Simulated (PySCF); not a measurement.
**BeSe: changing the method**


Computed with PySCF 2.14.0. Level: each script names its method and basis.

2 further runs of the same task are left out: 2 that didn't finish.

**1. Starting geometry**

BeSe: 2 atoms, charge 0, spin multiplicity 1.

Bond lengths: Be1–Se2 1.930 Å.

**2. The base run**

Contents of input.py:

```python
from pyscf import gto, scf
from pyscf.hessian import thermo

mol = gto.M(
    atom='Be 0 0 0; Se 0 0 1.93',
    basis='def2-svpd',
    charge=0,
    spin=0,
    verbose=4,
)
mf = scf.RHF(mol)
mf.kernel()
hess = mf.Hessian().kernel()
print('wavenumber (cm^-1) =', thermo.harmonic_analysis(mol, hess)['freq_wavenumber'].round(1))
mf.dip_moment()
print('orbital energies (hartree):', mf.mo_energy[..., max(0, mol.nelec[1]-3):mol.nelec[0]+3].round(4))
```

Run with:

```bash
$ python input.py
```

The log of this run is left out.

Base result: E(SCF) = -2414.130871 Eh, 10 cycles, μ = 6.35 D, wavenumbers 766 cm⁻¹.

The bond length is a typed value, not an optimised one, so the wavenumber is not that of the minimum.

**3. Polarisability**

Variant 1 changes step after the SCF: frequency → polarizability.

Contents of input.py:

```python
from pyscf import gto, scf
from pyscf.prop.polarizability import rhf as pol

mol = gto.M(
    atom='Be 0 0 0; Se 0 0 1.93',
    basis='def2-svpd',
    charge=0,
    spin=0,
    verbose=4,
)
mf = scf.RHF(mol)
mf.kernel()
print('polarizability (a.u.)')
print(pol.Polarizability(mf).polarizability().round(4))
mf.dip_moment()
print('orbital energies (hartree):', mf.mo_energy[..., max(0, mol.nelec[1]-3):mol.nelec[0]+3].round(4))
```

Run with:

```bash
$ python input.py
```

Output, shortened:

```text
[lines on the frontier levels of each cycle are left out]
PySCF version 2.14.0

[INPUT] verbose = 4
[INPUT] num. atoms = 2
[INPUT] num. electrons = 38
[INPUT] charge = 0
[INPUT] spin (= nelec alpha-beta = 2S) = 0
[INPUT] symmetry False subgroup None
[INPUT] Mole.unit = angstrom
[INPUT] Symbol           X                Y                Z      unit          X                Y                Z       unit  Magmom
[INPUT]  1 Be     0.000000000000   0.000000000000   0.000000000000 AA    0.000000000000   0.000000000000   0.000000000000 Bohr   0.0
[INPUT]  2 Se     0.000000000000   0.000000000000   1.930000000000 AA    0.000000000000   0.000000000000   3.647171420411 Bohr   0.0

nuclear repulsion = 37.2891713394404
number of shells = 21
number of NR pGTOs = 105
number of NR cGTOs = 53
basis = def2-svpd
ecp = {}

******** <class 'pyscf.scf.hf.RHF'> ********
method = RHF
initial guess = minao
damping factor = 0
level_shift factor = 0
DIIS = <class 'pyscf.scf.diis.CDIIS'>
diis_start_cycle = 1
diis_space = 8
diis_damp = 0
SCF conv_tol = 1e-09
SCF conv_tol_grad = None
SCF max_cycles = 50
direct_scf = True
direct_scf_tol = 1e-13
Set gradient conv threshold to 3.16228e-05
Initial guess from minao.
init E= -2413.37407182348
cycle= 1 E= -2414.07227626002  delta_E= -0.698  |g|= 0.292  |ddm|=  1.8
cycle= 2 E= -2414.1065381624  delta_E= -0.0343  |g|= 0.238  |ddm|= 0.911
cycle= 3 E= -2414.12730089022  delta_E= -0.0208  |g|= 0.0403  |ddm|= 0.375
cycle= 4 E= -2414.12917382613  delta_E= -0.00187  |g|= 0.023  |ddm|= 0.0999
cycle= 5 E= -2414.13057796539  delta_E= -0.0014  |g|= 0.00982  |ddm|= 0.119
cycle= 6 E= -2414.13086552743  delta_E= -0.000288  |g|= 0.00153  |ddm|= 0.0744
cycle= 7 E= -2414.13087051458  delta_E= -4.99e-06  |g|= 0.000381  |ddm|= 0.00964
cycle= 8 E= -2414.13087060383  delta_E= -8.93e-08  |g|= 0.0001  |ddm|= 0.00151
cycle= 9 E= -2414.13087060894  delta_E= -5.11e-09  |g|= 1.38e-05  |ddm|= 0.000182
cycle= 10 E= -2414.13087060916  delta_E= -2.25e-10  |g|= 5.14e-06  |ddm|= 6.01e-05
Extra cycle  E= -2414.13087060918  delta_E= -1.82e-11  |g|= 2.94e-06  |ddm|= 1.64e-05
converged SCF energy = -2414.13087060918
polarizability (a.u.)
Isotropic polarizability 58.8809546539
Polarizability anisotropy 16.9504156248
[[53.2308  0.     -0.    ]
 [ 0.     53.2308 -0.    ]
 [-0.     -0.     70.1812]]
Dipole moment(X, Y, Z, Debye):  0.00000, -0.00000, -6.35378
orbital energies (hartree): [-0.4033 -0.3168 -0.3168 -0.0623  0.0397  0.0397]
```

It took 1.1 s on 1 thread, shared host.

Outcome: E(SCF) = -2414.130871 Eh (no change), 10 cycles, μ = 6.35 D, α(xx, yy, zz) = 53.2, 53.2, 70.2 bohr³.

The bond length is a typed value, not an optimised one.

**4. Population analysis**

Variant 2 changes step after the SCF: frequency → analyze.

Contents of input.py:

```python
from pyscf import gto, scf

mol = gto.M(
    atom='Be 0 0 0; Se 0 0 1.93',
    basis='def2-svpd',
    charge=0,
    spin=0,
    verbose=4,
)
mf = scf.RHF(mol)
mf.kernel()
mf.analyze()
print('orbital energies (hartree):', mf.mo_energy[..., max(0, mol.nelec[1]-3):mol.nelec[0]+3].round(4))
```

Run with:

```bash
$ python input.py
```

Output:

```text
[... 36 set-up lines left out, the same as in an earlier log ...]
init E= -2413.37407182348
  HOMO = -0.305543983910516  LUMO = -0.117182113059407  gap/eV = 5.12559
cycle= 1 E= -2414.07227626002  delta_E= -0.698  |g|= 0.292  |ddm|=  1.8
  HOMO = -0.284522989773076  LUMO = -0.0993626207954121  gap/eV = 5.03847
cycle= 2 E= -2414.1065381624  delta_E= -0.0343  |g|= 0.238  |ddm|= 0.911
  HOMO = -0.323250532061819  LUMO = -0.0678550114973095  gap/eV = 6.94967
cycle= 3 E= -2414.12730089022  delta_E= -0.0208  |g|= 0.0403  |ddm|= 0.375
  HOMO = -0.321995752429195  LUMO = -0.0621967337282059  gap/eV = 7.06949
cycle= 4 E= -2414.12917382613  delta_E= -0.00187  |g|= 0.023  |ddm|= 0.0999
  HOMO = -0.318905225528237  LUMO = -0.061261410406829  gap/eV = 7.01085
cycle= 5 E= -2414.13057796539  delta_E= -0.0014  |g|= 0.00982  |ddm|= 0.119
  HOMO = -0.316737846004723  LUMO = -0.0619297644565573  gap/eV = 6.93368
cycle= 6 E= -2414.13086552743  delta_E= -0.000288  |g|= 0.00153  |ddm|= 0.0744
  HOMO = -0.316717542155993  LUMO = -0.0622488507476708  gap/eV = 6.92445
cycle= 7 E= -2414.13087051458  delta_E= -4.99e-06  |g|= 0.000381  |ddm|= 0.00964
  HOMO = -0.316805391083416  LUMO = -0.0623237915980006  gap/eV = 6.92480
cycle= 8 E= -2414.13087060383  delta_E= -8.93e-08  |g|= 0.0001  |ddm|= 0.00151
  HOMO = -0.316771572695797  LUMO = -0.0623044752702691  gap/eV = 6.92440
cycle= 9 E= -2414.13087060894  delta_E= -5.11e-09  |g|= 1.38e-05  |ddm|= 0.000182
  HOMO = -0.316776943563551  LUMO = -0.0623033629058085  gap/eV = 6.92458
cycle= 10 E= -2414.13087060916  delta_E= -2.25e-10  |g|= 5.14e-06  |ddm|= 6.01e-05
  HOMO = -0.316777947792865  LUMO = -0.0623021463029207  gap/eV = 6.92464
Extra cycle  E= -2414.13087060918  delta_E= -1.82e-11  |g|= 2.94e-06  |ddm|= 1.64e-05
converged SCF energy = -2414.13087060918
**** SCF Summaries ****
Total Energy =                       -2414.130870609181329
Nuclear Repulsion Energy =              37.289171339440422
One-electron Energy =                -3438.912352231583554
Two-electron Energy =                  987.492310282961625
Two-electron Coulomb Energy =         1075.729725035405636
DFT Exchange-Correlation Energy =      -88.237414752444010
HOMO-LUMO gap [eV] =                     6.924639267091764
**** MO energy ****
MO #1   energy= -460.740716530835  occ= 2
MO #2   energy= -60.5681432697598  occ= 2
MO #3   energy= -54.1843721559462  occ= 2
MO #4   energy= -54.1839789928351  occ= 2
MO #5   energy= -54.1839789928348  occ= 2
MO #6   energy= -8.84823519302866  occ= 2
MO #7   energy= -6.58495995174193  occ= 2
MO #8   energy= -6.58064190924022  occ= 2
MO #9   energy= -6.58064190924021  occ= 2
MO #10  energy= -4.80389253363738  occ= 2
MO #11  energy= -2.57232097885098  occ= 2
MO #12  energy= -2.57034112070609  occ= 2
MO #13  energy= -2.57034112070607  occ= 2
MO #14  energy= -2.56655464261035  occ= 2
MO #15  energy= -2.56655464261035  occ= 2
MO #16  energy= -0.82142360070301  occ= 2
MO #17  energy= -0.403261018045681 occ= 2
MO #18  energy= -0.316777947792874 occ= 2
MO #19  energy= -0.316777947792865 occ= 2
MO #20  energy= -0.0623021463029207 occ= 0
MO #21  energy= 0.0397445165433825 occ= 0
MO #22  energy= 0.0397445165433901 occ= 0
MO #23  energy= 0.0508708411667005 occ= 0
MO #24  energy= 0.100768343889997  occ= 0
MO #25  energy= 0.100768343890006  occ= 0
MO #26  energy= 0.105262846468114  occ= 0
MO #27  energy= 0.134497892850189  occ= 0
MO #28  energy= 0.158751883606796  occ= 0
MO #29  energy= 0.158751883606801  occ= 0
MO #30  energy= 0.246806545464084  occ= 0
MO #31  energy= 0.256543881184249  occ= 0
MO #32  energy= 0.256543881184253  occ= 0
MO #33  energy= 0.27757634225199   occ= 0
MO #34  energy= 0.289573411793175  occ= 0
MO #35  energy= 0.289573411793181  occ= 0
MO #36  energy= 0.320689243216637  occ= 0
MO #37  energy= 0.416749441374526  occ= 0
MO #38  energy= 0.416749441374549  occ= 0
MO #39  energy= 0.559568400874866  occ= 0
MO #40  energy= 0.699620996979192  occ= 0
MO #41  energy= 0.884745704230268  occ= 0
MO #42  energy= 0.884745704230278  occ= 0
MO #43  energy= 0.906835091395477  occ= 0
MO #44  energy= 0.906835091395488  occ= 0
MO #45  energy= 0.909510482116385  occ= 0
MO #46  energy= 0.909510482116421  occ= 0
MO #47  energy= 1.03279253210064   occ= 0
MO #48  energy= 1.18956570028617   occ= 0
MO #49  energy= 3.66860515507759   occ= 0
MO #50  energy= 3.66860515507762   occ= 0
MO #51  energy= 3.68921995723182   occ= 0
MO #52  energy= 3.68921995723186   occ= 0
MO #53  energy= 3.80132773824361   occ= 0
 ** Mulliken pop on meta-lowdin orthogonal AOs  **
 ** Mulliken pop  **
pop of  0 Be 1s           1.99994
pop of  0 Be 2s           0.57187
pop of  0 Be 3s           0.00705
pop of  0 Be 2px          0.12330
pop of  0 Be 2py          0.12330
pop of  0 Be 2pz          0.02342
pop of  0 Be 3px          0.00528
pop of  0 Be 3py          0.00528
pop of  0 Be 3pz          0.01420
pop of  0 Be 4px          0.00000
pop of  0 Be 4py          0.00000
pop of  0 Be 4pz          0.00099
pop of  1 Se 1s           2.00000
pop of  1 Se 2s           1.99997
pop of  1 Se 3s           1.99981
pop of  1 Se 4s           1.89518
pop of  1 Se 5s           0.00283
pop of  1 Se 6s           0.00075
pop of  1 Se 2px          1.99999
pop of  1 Se 2py          1.99999
pop of  1 Se 2pz          1.99999
pop of  1 Se 3px          1.99995
pop of  1 Se 3py          1.99995
pop of  1 Se 3pz          1.99994
pop of  1 Se 4px          1.82242
pop of  1 Se 4py          1.82242
pop of  1 Se 4pz          1.46298
pop of  1 Se 5px          0.01387
pop of  1 Se 5py          0.01387
pop of  1 Se 5pz          0.00097
pop of  1 Se 6px          0.00016
pop of  1 Se 6py          0.00016
pop of  1 Se 6pz          0.00206
pop of  1 Se 3dxy         1.99999
pop of  1 Se 3dyz         1.99999
pop of  1 Se 3dz^2        1.99998
pop of  1 Se 3dxz         1.99999
pop of  1 Se 3dx2-y2      1.99999
pop of  1 Se 4dxy         0.00001
pop of  1 Se 4dyz         0.02177
pop of  1 Se 4dz^2        0.01680
pop of  1 Se 4dxz         0.02177
pop of  1 Se 4dx2-y2      0.00001
pop of  1 Se 5dxy         0.00000
pop of  1 Se 5dyz         0.01021
pop of  1 Se 5dz^2        0.00017
pop of  1 Se 5dxz         0.01021
pop of  1 Se 5dx2-y2      0.00000
pop of  1 Se 6dxy         0.00000
pop of  1 Se 6dyz         0.00304
pop of  1 Se 6dz^2        0.00112
pop of  1 Se 6dxz         0.00304
pop of  1 Se 6dx2-y2      0.00000
 ** Mulliken atomic charges  **
charge of    0Be =      1.12537
charge of    1Se =     -1.12537
Dipole moment(X, Y, Z, Debye):  0.00000, -0.00000, -6.35378
orbital energies (hartree): [-0.4033 -0.3168 -0.3168 -0.0623  0.0397  0.0397]
```

It took 0.99 s on 1 thread, shared host.

Result: E(SCF) = -2414.130871 Eh (no change), 10 cycles, μ = 6.35 D.

The bond length is a typed value, not an optimised one.

(Part 1 of 2 ends here.)
